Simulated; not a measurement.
# KNaBe3: which structure is lowest, part 3 of 3

Which of 2 starting structures gives the lowest energy for KNaBe3? Each is relaxed alike.

DFT PBE, scalar-relativistic, plane waves, PAW. Earlier steps stand in the parts before.

## (7) Coarse relaxation (candidate B)

The input, input.yaml:

```yaml
crystal:
  lattice:
    - [4.0816641693, 0.0, 0.0]
    - [0.0, 4.0816641693, 0.0]
    - [0.0, 0.0, 4.1328128431]
  atoms:
    - { symbol: K, position: [0.0, 0.0, 0.0] }
    - { symbol: Na, position: [0.5, 0.5, 0.515] }
    - { symbol: Be, position: [0.5, 0.5, 0.975] }
    - { symbol: Be, position: [0.0, 0.5, 0.485] }
    - { symbol: Be, position: [0.5, 0.0, 0.485] }
basis:
  ecutwfc: 420
kpoints:
  mp_grid: { grid: [4, 4, 4] }
hamiltonian:
  xc: pbe
scf:
  occupations: { method: gaussian, width: 0.1 }
  lower_state_search: "off"
output:
  forces: true
  stress: true
  eigenvalues: true
relax:
  adjacent_minimum: "off"
  f_tol: 0.04
  max_steps: 70
  cell: { stress_tol: 0.4 }
```

Command:

```console
$ dft run input.yaml --threads 1 --pin off --max-ram 2560MiB --backend cpu --events-out ev --progress --plain --runs-dir out
```

What it wrote:

```text
Warning: RAYON_NUM_THREADS=1 ignored (pool sized by the plan → 1); use --threads N
Engine: dft, aarch64-unknown-linux-gnu
Pseudopotentials: kind: paw
Pseudopotential: K, paw, valence charge 9, recommended cutoff 420 eV (normal), K.paw
Pseudopotential: Na, paw, valence charge 9, recommended cutoff 420 eV (normal), Na.paw
Pseudopotential: Be, paw, valence charge 2, recommended cutoff 420 eV (normal), Be.paw
Functional definition: PBE
  parameter kappa = 0.804
  parameter beta = 0.06672455060314922
  exchange = pbe_x(kappa = kappa, mu = beta*pi^2/3)
  correlation = pbe_c(beta = beta)
Crystal: 5 atoms, lattice volume = 68.853 Å³
Basis set: ecut = 420 eV, 1357 PW (Γ), exchange–correlation on 60×60×60 points (8 copies of the dense FFT grid, shifted against one another)
Bands: 17, of which v1, the nominal top of the filled ones, is band 12 counted from 1 (11 counted from 0)
Symmetry: 8 space group operations
Space group: P4mm (ITA 99), of the structure as read, at distance tolerance 4.1e-5 Å
k-points: 18 of 64 (time reversal used)
Non-local potential: K, projectors of the file, l = 0: 3, l = 1: 2, l = 2: 2
Non-local potential: Na, projectors of the file, l = 0: 3, l = 1: 2, l = 2: 1
Non-local potential: Be, projectors of the file, l = 0: 2, l = 1: 2, l = 2: 1
PAW form: soft (Blöchl's): semilocal exchange-correlation on the pseudo side does not see the compensation charge
PAW one-centre angular grid: K, 110 points (default); XC on 64 Gauss nodes
PAW one-centre angular grid: Na, 110 points (default); XC on 64 Gauss nodes
PAW one-centre angular grid: Be, 110 points (default); XC on 64 Gauss nodes
Initial density: superposition of atomic densities (neutral atoms: chi_scale 0, normalization atom), corrected by the library's trained network
Initial wavefunctions: pseudopotential atomic-orbital guess
Functional: x = pbe(κ = 0.804, μ = 0.2195149727645171), c = pbe(β = 0.06672455060314922)
SCF iter   1: F=—  HF=-3290.525981 eV  |F-HF|=—  |Δ(HF+E_count)|=         —  Δρ=6.91e-3  dr2=6.09e-2  ethr=1.77e-3  ⟨swp⟩=6.8  Hψ=1647  notcnv=0
preconditioner: auto → Kerker (q_TF=auto, 2.289 Å⁻¹)  [metal: Δε(μ)=0.054 eV  Ē_g=9.391 eV  σ=0.100 eV  W_gap=0.29  n_scr=18 (ndim 8)  ℏωp=16.7 eV  f_vac=0.000  D(μ)=3.44/eV (n_scr^D=26)]
SCF iter   2: F=—  HF=-3290.517168 eV  |F-HF|=—  |Δ(HF+E_count)|=   8.81e-3  Δρ=3.90e-3  dr2=2.55e-2  ethr=2.54e-4  ⟨swp⟩=1.1  Hψ=452  notcnv=0
SCF iter   3: F=—  HF=-3290.510687 eV  |F-HF|=—  |Δ(HF+E_count)|=   6.48e-3  Δρ=1.25e-3  dr2=2.06e-3  ethr=1.06e-4  ⟨swp⟩=2.0  Hψ=370  notcnv=0
SCF iter   4: F=—  HF=-3290.509763 eV  |F-HF|=—  |Δ(HF+E_count)|=   9.24e-4  Δρ=4.16e-4  dr2=1.57e-4  ethr=8.58e-6  ⟨swp⟩=2.0  Hψ=483  notcnv=0
SCF iter   5: F=—  HF=-3290.509775 eV  |F-HF|=—  |Δ(HF+E_count)|=   1.22e-5  Δρ=1.45e-4  dr2=8.77e-6  ethr=6.53e-7  ⟨swp⟩=2.0  Hψ=482  notcnv=0
SCF iter   6: F=—  HF=-3290.509664 eV  |F-HF|=—  |Δ(HF+E_count)|=   1.11e-4  Δρ=1.92e-5  dr2=3.01e-7  ethr=3.65e-8  ⟨swp⟩=2.0  Hψ=505  notcnv=0
SCF iter   7: F=-3290.509664 eV  HF=-3290.509664 eV  |F-HF|=7.27e-9  |Δ(HF+E_count)|=   5.58e-8  Δρ=6.29e-6  dr2=2.24e-8  ethr=4.17e-10  ⟨swp⟩=6.0  Hψ=1318  notcnv=0
SCF 1 converged in 7 iterations: F = -3290.509664 eV  dr2 = 2.24e-8
relax step   1: F+E_penalty+E_count = -3290.50966353 eV  Δ(F+E_penalty+E_count) = +0.000e0 eV  max|allowed force component| = 2.453e0 eV/Å  Δτ_max = 0.0000 Å  P = +34.487 GPa  Ω = 68.853 Å³  (7 SCF iters, dr2 threshold 1.00e-7 eV, accepted)
Crystal: 5 atoms, lattice volume = 79.294 Å³
Basis set: ecut = 420 eV, 1551 PW (Γ), exchange–correlation on 60×60×60 points (8 copies of the dense FFT grid, shifted against one another)
Initial density: handed on by an earlier stage of this run
Initial wavefunctions: those handed on with the density
iter 1 solved again at ethr=1.65e-4 eV; its pass at ethr=3.10e-3 eV (dr2=3.96e-2 eV) is discarded
SCF iter   1: F=—  HF=-3292.301485 eV  |F-HF|=—  |Δ(HF+E_count)|=         —  Δρ=5.47e-3  dr2=3.99e-2  ethr=1.65e-4  ⟨swp⟩=1.0  Hψ=1918  notcnv=0
preconditioner: auto → Kerker (q_TF=auto, 2.236 Å⁻¹)  [metal: Δε(μ)=0.045 eV  Ē_g=9.283 eV  σ=0.100 eV  W_gap=0.25  n_scr=18 (ndim 8)  ℏωp=15.6 eV  f_vac=0.000  D(μ)=3.50/eV (n_scr^D=26)]
SCF iter   2: F=—  HF=-3292.292067 eV  |F-HF|=—  |Δ(HF+E_count)|=   9.42e-3  Δρ=3.66e-3  dr2=1.77e-2  ethr=1.65e-4  ⟨swp⟩=1.0  Hψ=306  notcnv=0
SCF iter   3: F=—  HF=-3292.285287 eV  |F-HF|=—  |Δ(HF+E_count)|=   6.78e-3  Δρ=5.68e-4  dr2=3.73e-4  ethr=7.37e-5  ⟨swp⟩=2.0  Hψ=371  notcnv=0
SCF iter   4: F=—  HF=-3292.285005 eV  |F-HF|=—  |Δ(HF+E_count)|=   2.82e-4  Δρ=1.97e-4  dr2=4.48e-5  ethr=1.55e-6  ⟨swp⟩=2.0  Hψ=517  notcnv=0
SCF iter   5: F=—  HF=-3292.284988 eV  |F-HF|=—  |Δ(HF+E_count)|=   1.66e-5  Δρ=5.10e-5  dr2=3.85e-6  ethr=1.87e-7  ⟨swp⟩=2.0  Hψ=413  notcnv=0
SCF iter   6: F=-3292.284987 eV  HF=-3292.284987 eV  |F-HF|=1.99e-7  |Δ(HF+E_count)|=   1.16e-6  Δρ=1.34e-5  dr2=3.16e-7  ethr=2.08e-9  ⟨swp⟩=5.2  Hψ=1360  notcnv=0
SCF 2 converged in 6 iterations: F = -3292.284987 eV  dr2 = 3.16e-7
relax step   2: F+E_penalty+E_count = -3292.28498661 eV  Δ(F+E_penalty+E_count) = -1.775e0 eV  max|allowed force component| = 1.996e0 eV/Å  Δτ_max = 0.0206 Å  P = +20.329 GPa  Ω = 79.294 Å³  energy of the carried Pulay correction = -1.480e-3 eV  (6 SCF iters, dr2 threshold 5.00e-7 eV, accepted)
Crystal: 5 atoms, lattice volume = 90.114 Å³
Basis set: ecut = 420 eV, 1791 PW (Γ), exchange–correlation on 60×60×60 points (8 copies of the dense FFT grid, shifted against one another)
iter 1 solved again at ethr=1.40e-4 eV; its pass at ethr=3.10e-3 eV (dr2=3.36e-2 eV) is discarded
SCF iter   1: F=—  HF=-3293.472446 eV  |F-HF|=—  |Δ(HF+E_count)|=         —  Δρ=4.22e-3  dr2=3.38e-2  ethr=1.40e-4  ⟨swp⟩=1.0  Hψ=1934  notcnv=0
preconditioner: auto → Resta (q_TF=auto, 2.188 Å⁻¹)  ε∞=3.6  [insulator: Δε(μ)=0.216 eV  Ē_g=9.097 eV  σ=0.100 eV  W_gap=0.76  n_scr=18 (ndim 8)  ℏωp=14.6 eV  f_vac=0.000  D(μ)=3.53/eV (n_scr^D=26)  ε∞_Penn≈3.6]
SCF iter   2: F=—  HF=-3293.462903 eV  |F-HF|=—  |Δ(HF+E_count)|=   9.54e-3  Δρ=2.41e-3  dr2=9.62e-3  ethr=1.40e-4  ⟨swp⟩=1.1  Hψ=310  notcnv=0
SCF iter   3: F=—  HF=-3293.459351 eV  |F-HF|=—  |Δ(HF+E_count)|=   3.55e-3  Δρ=4.44e-4  dr2=2.56e-4  ethr=4.01e-5  ⟨swp⟩=2.0  Hψ=369  notcnv=0
SCF iter   4: F=—  HF=-3293.459461 eV  |F-HF|=—  |Δ(HF+E_count)|=   1.11e-4  Δρ=1.53e-4  dr2=2.11e-5  ethr=1.07e-6  ⟨swp⟩=2.0  Hψ=516  notcnv=0
SCF iter   5: F=—  HF=-3293.459457 eV  |F-HF|=—  |Δ(HF+E_count)|=   4.06e-6  Δρ=2.61e-5  dr2=1.04e-6  ethr=8.77e-8  ⟨swp⟩=2.2  Hψ=499  notcnv=0
SCF iter   6: F=-3293.459457 eV  HF=-3293.459457 eV  |F-HF|=2.61e-9  |Δ(HF+E_count)|=   1.22e-7  Δρ=5.18e-6  dr2=1.85e-8  ethr=2.08e-9  ⟨swp⟩=5.2  Hψ=1283  notcnv=0
SCF 3 converged in 6 iterations: F = -3293.459457 eV  dr2 = 1.85e-8
relax step   3: F+E_penalty+E_count = -3293.45945713 eV  Δ(F+E_penalty+E_count) = -1.174e0 eV  max|allowed force component| = 1.166e0 eV/Å  Δτ_max = 0.0657 Å  P = +11.377 GPa  Ω = 90.114 Å³  energy of the carried Pulay correction = -2.810e-3 eV  (6 SCF iters, dr2 threshold 5.00e-7 eV, accepted)
[... from here on, the SCF cycles and remarks between the steps are left out ...]
relax step   4: F+E_penalty+E_count = -3294.35393227 eV  Δ(F+E_penalty+E_count) = -8.945e-1 eV  max|allowed force component| = 8.669e-1 eV/Å  Δτ_max = 0.1442 Å  P = +5.122 GPa  Ω = 102.597 Å³  energy of the carried Pulay correction = -4.140e-3 eV  (6 SCF iters, dr2 threshold 5.00e-7 eV, accepted)
relax step   5: F+E_penalty+E_count = -3295.29000037 eV  Δ(F+E_penalty+E_count) = -9.361e-1 eV  max|allowed force component| = 1.222e0 eV/Å  Δτ_max = 0.2000 Å  P = +0.695 GPa  Ω = 112.704 Å³  energy of the carried Pulay correction = -5.087e-3 eV  (7 SCF iters, dr2 threshold 5.00e-7 eV, accepted)
relax step   6: F+E_penalty+E_count = -3296.24404769 eV  Δ(F+E_penalty+E_count) = -9.540e-1 eV  max|allowed force component| = 1.311e0 eV/Å  Δτ_max = 0.1952 Å  P = -1.848 GPa  Ω = 116.652 Å³  energy of the carried Pulay correction = -5.430e-3 eV  (7 SCF iters, dr2 threshold 5.00e-7 eV, accepted)
relax step   7: F+E_penalty+E_count = -3297.10492555 eV  Δ(F+E_penalty+E_count) = -8.609e-1 eV  max|allowed force component| = 1.131e0 eV/Å  Δτ_max = 0.1909 Å  P = -3.507 GPa  Ω = 118.412 Å³  energy of the carried Pulay correction = -5.578e-3 eV  (7 SCF iters, dr2 threshold 5.00e-7 eV, accepted)
relax step   8: F+E_penalty+E_count = -3298.00536023 eV  Δ(F+E_penalty+E_count) = -9.004e-1 eV  max|allowed force component| = 1.034e0 eV/Å  Δτ_max = 0.1940 Å  P = -3.682 GPa  Ω = 113.873 Å³  energy of the carried Pulay correction = -5.190e-3 eV  (7 SCF iters, dr2 threshold 5.00e-7 eV, accepted)
relax step   9: F+E_penalty+E_count = -3298.58286739 eV  Δ(F+E_penalty+E_count) = -5.775e-1 eV  max|allowed force component| = 8.016e-1 eV/Å  Δτ_max = 0.1204 Å  P = -2.524 GPa  Ω = 106.421 Å³  energy of the carried Pulay correction = -4.510e-3 eV  (7 SCF iters, dr2 threshold 5.00e-7 eV, accepted)
relax step  10: F+E_penalty+E_count = -3298.87460901 eV  Δ(F+E_penalty+E_count) = -2.917e-1 eV  max|allowed force component| = 5.152e-1 eV/Å  Δτ_max = 0.0854 Å  P = -0.694 GPa  Ω = 98.553 Å³  energy of the carried Pulay correction = -3.730e-3 eV  (6 SCF iters, dr2 threshold 5.00e-7 eV, accepted)
relax step  11: F+E_penalty+E_count = -3298.95550751 eV  Δ(F+E_penalty+E_count) = -8.090e-2 eV  max|allowed force component| = 2.836e-1 eV/Å  Δτ_max = 0.1083 Å  P = +0.436 GPa  Ω = 93.933 Å³  energy of the carried Pulay correction = -3.238e-3 eV  (6 SCF iters, dr2 threshold 5.00e-7 eV, accepted)
relax step  12: F+E_penalty+E_count = -3298.98275131 eV  Δ(F+E_penalty+E_count) = -2.724e-2 eV  max|allowed force component| = 1.200e-1 eV/Å  Δτ_max = 0.1280 Å  P = +0.807 GPa  Ω = 92.458 Å³  energy of the carried Pulay correction = -3.075e-3 eV  (5 SCF iters, dr2 threshold 5.00e-7 eV, accepted)
relax step  13: F+E_penalty+E_count = -3298.99339968 eV  Δ(F+E_penalty+E_count) = -1.065e-2 eV  max|allowed force component| = 6.071e-2 eV/Å  Δτ_max = 0.0423 Å  P = -0.278 GPa  Ω = 94.903 Å³  energy of the carried Pulay correction = -3.343e-3 eV  (6 SCF iters, dr2 threshold 5.00e-7 eV, accepted)
relax step  14: F+E_penalty+E_count = -3298.99980566 eV  Δ(F+E_penalty+E_count) = -6.406e-3 eV  max|allowed force component| = 1.576e-2 eV/Å  Δτ_max = 0.0879 Å  P = -0.051 GPa  Ω = 94.162 Å³  energy of the carried Pulay correction = -3.263e-3 eV  (6 SCF iters, dr2 threshold 2.30e-7 eV, accepted)
relax step  15: F+E_penalty+E_count = -3299.04256636 eV  Δ(F+E_penalty+E_count) = -4.276e-2 eV  max|allowed force component| = 1.592e-2 eV/Å  Δτ_max = 0.0000 Å  P = +0.529 GPa  Ω = 94.162 Å³  stress off target by 1.35e0 GPa  SCF on the basis re-selected at this cell (its energy is not comparable with the rows above)  (6 SCF iters)
relax step  16: F+E_penalty+E_count = -3299.04835103 eV  Δ(F+E_penalty+E_count) = -5.785e-3 eV  max|allowed force component| = 3.177e-3 eV/Å  Δτ_max = 0.0162 Å  P = +0.090 GPa  Ω = 95.483 Å³  energy of the carried Pulay correction = -1.042e-4 eV  (5 SCF iters, dr2 threshold 5.00e-7 eV, accepted)
iter 1 solved again at ethr=2.23e-7 eV; its pass at ethr=3.10e-3 eV (dr2=5.34e-5 eV) is discarded
SCF iter   1: F=—  HF=-3299.048113 eV  |F-HF|=—  |Δ(HF+E_count)|=         —  Δρ=1.92e-4  dr2=9.90e-7  ethr=2.23e-7  ⟨swp⟩=3.3  Hψ=2393  notcnv=0
preconditioner: auto → Kerker (q_TF=auto, 2.167 Å⁻¹)  [metal: Δε(μ)=0.031 eV  Ē_g=5.201 eV  σ=0.100 eV  W_gap=0.18  n_scr=18 (ndim 8)  ℏωp=10.7 eV  f_vac=0.000  D(μ)=2.67/eV (n_scr^D=18)]
SCF iter   2: F=—  HF=-3299.048351 eV  |F-HF|=—  |Δ(HF+E_count)|=   2.38e-4  Δρ=9.69e-5  dr2=2.95e-7  ethr=4.12e-9  ⟨swp⟩=2.0  Hψ=457  notcnv=0
SCF iter   3: F=—  HF=-3299.048467 eV  |F-HF|=—  |Δ(HF+E_count)|=   1.16e-4  Δρ=2.96e-6  dr2=1.27e-8  ethr=1.23e-9  ⟨swp⟩=2.0  Hψ=488  notcnv=0
SCF iter   4: F=-3299.048467 eV  HF=-3299.048467 eV  |F-HF|=1.22e-8  |Δ(HF+E_count)|=   6.53e-9  Δρ=1.60e-6  dr2=2.62e-9  ethr=1.33e-11  ⟨swp⟩=4.7  Hψ=1145  notcnv=0
SCF 17 converged in 4 iterations: F = -3299.048467 eV  dr2 = 2.62e-9
relax step  17: F+E_penalty+E_count = -3299.04846674 eV  Δ(F+E_penalty+E_count) = -1.157e-4 eV  max|allowed force component| = 3.187e-3 eV/Å  Δτ_max = 0.0000 Å  P = +0.089 GPa  Ω = 95.483 Å³  stress off target by 2.18e-1 GPa  SCF on the basis re-selected at this cell (its energy is not comparable with the rows above)  (4 SCF iters)
basis re-selected at this cell: Δ(F+E_penalty+E_count) = -1.157e-4 eV, ΔP = -0.001 GPa vs the last step (what re-selecting the basis moved, of the pressure what is left beyond the Pulay correction that the steps carried, after the strain that the cell walked since its last selection, with what the two solves' SCF thresholds leave and, on support functions, any second-order correction that the steps lacked; it is no measure of the basis error at this ecutwfc). This SCF's stress stands 2.18e-1 GPa from its target on what of the cell is left free (relax.cell.stress_tol is 4.00e-1 GPa) and its largest allowed force component is 3.19e-3 eV/Å (relax.f_tol is 4.00e-2 eV/Å): within both
SCF converged after 4 iterations
Free energy (F): -3299.048467 eV
Harris-Foulkes:  -3299.048467 eV  (|F-HF|=1.22e-8)
Internal energy: -3299.035119 eV  (E = F + TS)
E sigma→0 (E₀):  -3299.041793 eV
Entropy (-TS):   -0.013348 eV (-2.670 meV/atom)
Fermi energy:    4.366493 eV
--- Per-component energies (eV) ---
  E_band       = -321.854518
  E_kinetic    = 427.274439
  E_local      = -2098.416176  (includes V_loc(G=0)·N_el)
  E_nonlocal   = 142.871946
  E_hartree    = 775.076259
  E_xc         = -228.425354
  E_vxc        = -270.846389  (∫ρ·V_xc dr)
  E_paw        = -1223.594312  (= ΣΔE_a)
  E_vpaw       = -72.890727  (= ΣTr[D̂ρ^β])
  E_aug_tail   = -0.000036  (compensation charges beyond the density's cutoff)
  E_ewald      = -1093.821885
  E_smearing   = -0.013348  (= −TS)
  E_closure    = -0.000000  (closes the sum)
  Σ components = -3299.048467   (vs F -3299.048467, Δ=0.00e0)
--- Forces (eV/Å), atoms counted from 1 ---
  atom   1  K     -0.00000000    -0.00000000    -0.00318778
  atom   2  Na    -0.00000000    -0.00000000    -0.00012896
  atom   3  Be    -0.00000000     0.00000000     0.00106562
  atom   4  Be    -0.00000000     0.00000000     0.00112444
  atom   5  Be     0.00000000    -0.00000000     0.00112444
  max |Σ_I F_I| component: 2.24e-6 eV/Å
--- Stress (GPa, compression-positive) ---
        0.024906      -0.000000       0.000000
       -0.000000       0.024906      -0.000000
        0.000000      -0.000000       0.217570
  P = ⅓ Tr σ = 0.0891 GPa (0.891 kbar)
--- Band table (eV; the first three rows and the last of 18) ---
  k-point 0: bands = ["-48.5331", "-27.0004", "-20.5181", "-20.5181", "-20.3660", "-10.5734", "-10.5734", "-10.3996", "-1.6997", "3.2406", "3.5666", "3.5666", "5.0469", "5.1822", "7.8131", "8.6187", "9.5710"]
  k-point 1: bands = ["-48.5331", "-27.0002", "-20.5181", "-20.5181", "-20.3661", "-10.5725", "-10.5725", "-10.4109", "-1.4617", "2.0888", "3.5237", "3.5237", "5.4162", "6.5439", "7.4352", "8.1989", "9.4951"]
  k-point 2: bands = ["-48.5331", "-27.0001", "-20.5181", "-20.5181", "-20.3661", "-10.5716", "-10.5716", "-10.4221", "-1.1425", "1.2791", "3.4816", "3.4816", "5.9078", "6.4917", "8.0394", "8.5992", "9.5580"]
  k-point 17: bands = ["-48.5329", "-26.9889", "-20.5243", "-20.5243", "-20.3648", "-10.6710", "-10.6710", "-10.3866", "0.9874", "1.6798", "1.6798", "3.7007", "4.3521", "5.1059", "5.1059", "8.7128", "10.1884"]
--- Relaxed structure (15 steps of the walk, 15 accepted, 2 SCFs on fresh bases) ---
  F+E_penalty+E_count = -3299.04846674 eV   max|allowed force component| = 3.187e-3 eV/Å   (the final SCF, on the basis selected at the relaxed cell)
  cell:  # Å, volume = 95.4828 Å³
    - [4.263110583704142, 4.0996217248498164e-33, 2.302043338987405e-16]
    - [-8.558859390475932e-33, 4.263110583704142, -4.842828002454169e-33]
    - [2.3308909998765474e-16, -4.903515070153204e-33, 5.25377846221447]
  atoms:
    - { symbol: K, position: [-3.987412005619643e-17, -8.115806119625346e-34, -0.20269095281049868] }
    - { symbol: Na, position: [0.49999999999999994, 0.5, 0.7876943452035262] }
    - { symbol: Be, position: [0.5, 0.5, 1.2892455282372386] }
    - { symbol: Be, position: [-3.7795440250852456e-17, 0.5, 0.29287553968486696] }
    - { symbol: Be, position: [0.5, 1.8071824091956447e-33, 0.292875539684867] }
```

Run time: 50 s. Hardware: 1 thread of Arm Neoverse V1, shared host; peak memory 0.33 GiB.

Relaxation path:

```
step  energy from step 1 (eV/cell)  largest force component (eV/Å)  pressure (GPa)  volume (Å³)
   1                        0.0000                          2.4533           34.49        68.85
   2                       -1.7753                          1.9960           20.33        79.29
   3                       -2.9498                          1.1661           11.38        90.11
   4                       -3.8443                          0.8669            5.12       102.60
   5                       -4.7803                          1.2218            0.70       112.70
   6                       -5.7344                          1.3106           -1.85       116.65
   7                       -6.5953                          1.1312           -3.51       118.41
   8                       -7.4957                          1.0340           -3.68       113.87
   9                       -8.0732                          0.8016           -2.52       106.42
  10                       -8.3649                          0.5152           -0.69        98.55
  11                       -8.4458                          0.2836            0.44        93.93
  12                       -8.4731                          0.1200            0.81        92.46
  13                       -8.4837                          0.0607           -0.28        94.90
  14                       -8.4901                          0.0158           -0.05        94.16
  15                       -8.5329                          0.0159            0.53        94.16
  16                       -8.5387                          0.0032            0.09        95.48
  17                       -8.5388                          0.0032            0.09        95.48
```

Step 1 is the start. Steps 15, 17 each repeat the geometry before them on a plane-wave basis chosen anew, so the energy can jump there without any move.

|  | before | after | change |
| --- | --- | --- | --- |
| a (Å) | 4.082 | 4.263 | +4.4 % |
| b (Å) | 4.082 | 4.263 | +4.4 % |
| c (Å) | 4.133 | 5.254 | +27.1 % |
| volume (Å³/atom) | 13.77 | 19.10 | +38.7 % |
| shortest distance (Å) | 1.901 | 2.132 | +12.1 % |
| space group (0.01 Å) | P4mm | P4mm | same |

The run keeps the 8 symmetry operations of the start, so it could not have lowered the symmetry.

## (8) The relaxation (candidate B)

The input, input.yaml:

```yaml
crystal:
  lattice:
    - [4.2631105837, 0.0, 0.0]
    - [0.0, 4.2631105837, 0.0]
    - [0.0, 0.0, 5.2537784622]
  atoms:
    - { symbol: K, position: [0.0, 0.0, 0.7973090472] }
    - { symbol: Na, position: [0.5, 0.5, 0.7876943452] }
    - { symbol: Be, position: [0.5, 0.5, 0.2892455282] }
    - { symbol: Be, position: [0.0, 0.5, 0.2928755397] }
    - { symbol: Be, position: [0.5, 0.0, 0.2928755397] }
basis:
  ecutwfc: 420
kpoints:
  mp_grid: { grid: [10, 10, 8] }
hamiltonian:
  xc: pbe
scf:
  occupations: { method: gaussian, width: 0.1 }
output:
  forces: true
  stress: true
  eigenvalues: true
relax:
  adjacent_minimum: "off"
  f_tol: 0.01
  max_steps: 80
  cell: { stress_tol: 0.05 }
```

Command:

```console
$ dft run input.yaml --threads 1 --pin off --max-ram 2560MiB --backend cpu --events-out ev --progress --plain --runs-dir out
```

What it wrote, shortened:

```text
Warning: RAYON_NUM_THREADS=1 ignored (pool sized by the plan → 1); use --threads N
[...]
[... 5 set-up lines as earlier in the session ...]
[...]
Crystal: 5 atoms, lattice volume = 95.483 Å³
[...]
    - [4.26756103006841, -4.490886803565314e-35, -1.4370837771409005e-33]
    - [-4.490886803565314e-35, 4.26756103006841, 0.0]
    - [-1.7710354091183476e-33, 0.0, 5.256820969160585]
  atoms:
    - { symbol: K, position: [5.647079481561583e-36, -1.0295115178936058e-84, 0.7971489974327522] }
    - { symbol: Na, position: [0.5, 0.5, 0.7876707130088196] }
    - { symbol: Be, position: [0.5, 0.5, 0.2893407451856098] }
    - { symbol: Be, position: [0.0, 0.5, 0.29291977218640913] }
    - { symbol: Be, position: [0.5, 1.2792297744658157e-69, 0.29291977218640913] }
```

It took 54 s on 1 thread of Arm Neoverse V1, shared host; peak memory 0.43 GiB.

The steps of the relaxation:

```csv
step,energy from step 1 (eV/cell),largest force component (eV/Å),pressure (GPa),volume (Å³)
1,0.0000,0.0014,0.11,95.48
2,-0.0001,0.0014,0.03,95.74
3,-0.0001,0.0014,0.03,95.74
```

Step 1 is the start. Step 3 repeats the geometry before it on a plane-wave basis chosen anew for that cell, so its energy need not be comparable with the rows above.

|  | before | after | change |
| --- | --- | --- | --- |
| a (Å) | 4.263 | 4.268 | +0.1 % |
| b (Å) | 4.263 | 4.268 | +0.1 % |
| c (Å) | 5.254 | 5.257 | +0.1 % |
| volume (Å³/atom) | 19.10 | 19.15 | +0.3 % |
| shortest distance (Å) | 2.132 | 2.134 | +0.1 % |
| space group (0.01 Å) | P4mm | P4mm | same |

Forces and stress were held to the start's 8 operations: a distortion of lower symmetry was not tested.

## (9) Ranking

What follows sums up all 3 parts.

Formation energies count from the elements, computed with the same settings in runs not shown here.

| candidate | start | space group at the end | atoms | volume (Å³/atom) | energy above the lowest (meV/atom) | gap on the mesh (eV) | formation energy (eV/atom) |
| --- | --- | --- | --- | --- | --- | --- | --- |
| B | tetragonal perovskite type (P4mm, No. 99) | P4mm | 5 | 19.15 | 0.0 | 0.00 | +0.685 |
| A | CeBPt3 type (P4mm, No. 99) | P4mm | 5 | 19.18 | 0.0 | 0.00 | +0.685 |

**Reading.** B and A end within 0.1 meV/atom of each other in the same space group, most likely the same structure. The ranking holds among these candidates alone. The lowest formation energy here, +0.69 eV/atom, is positive, so the elements lie lower than the structures tried; another structure of the compound can lie lower.
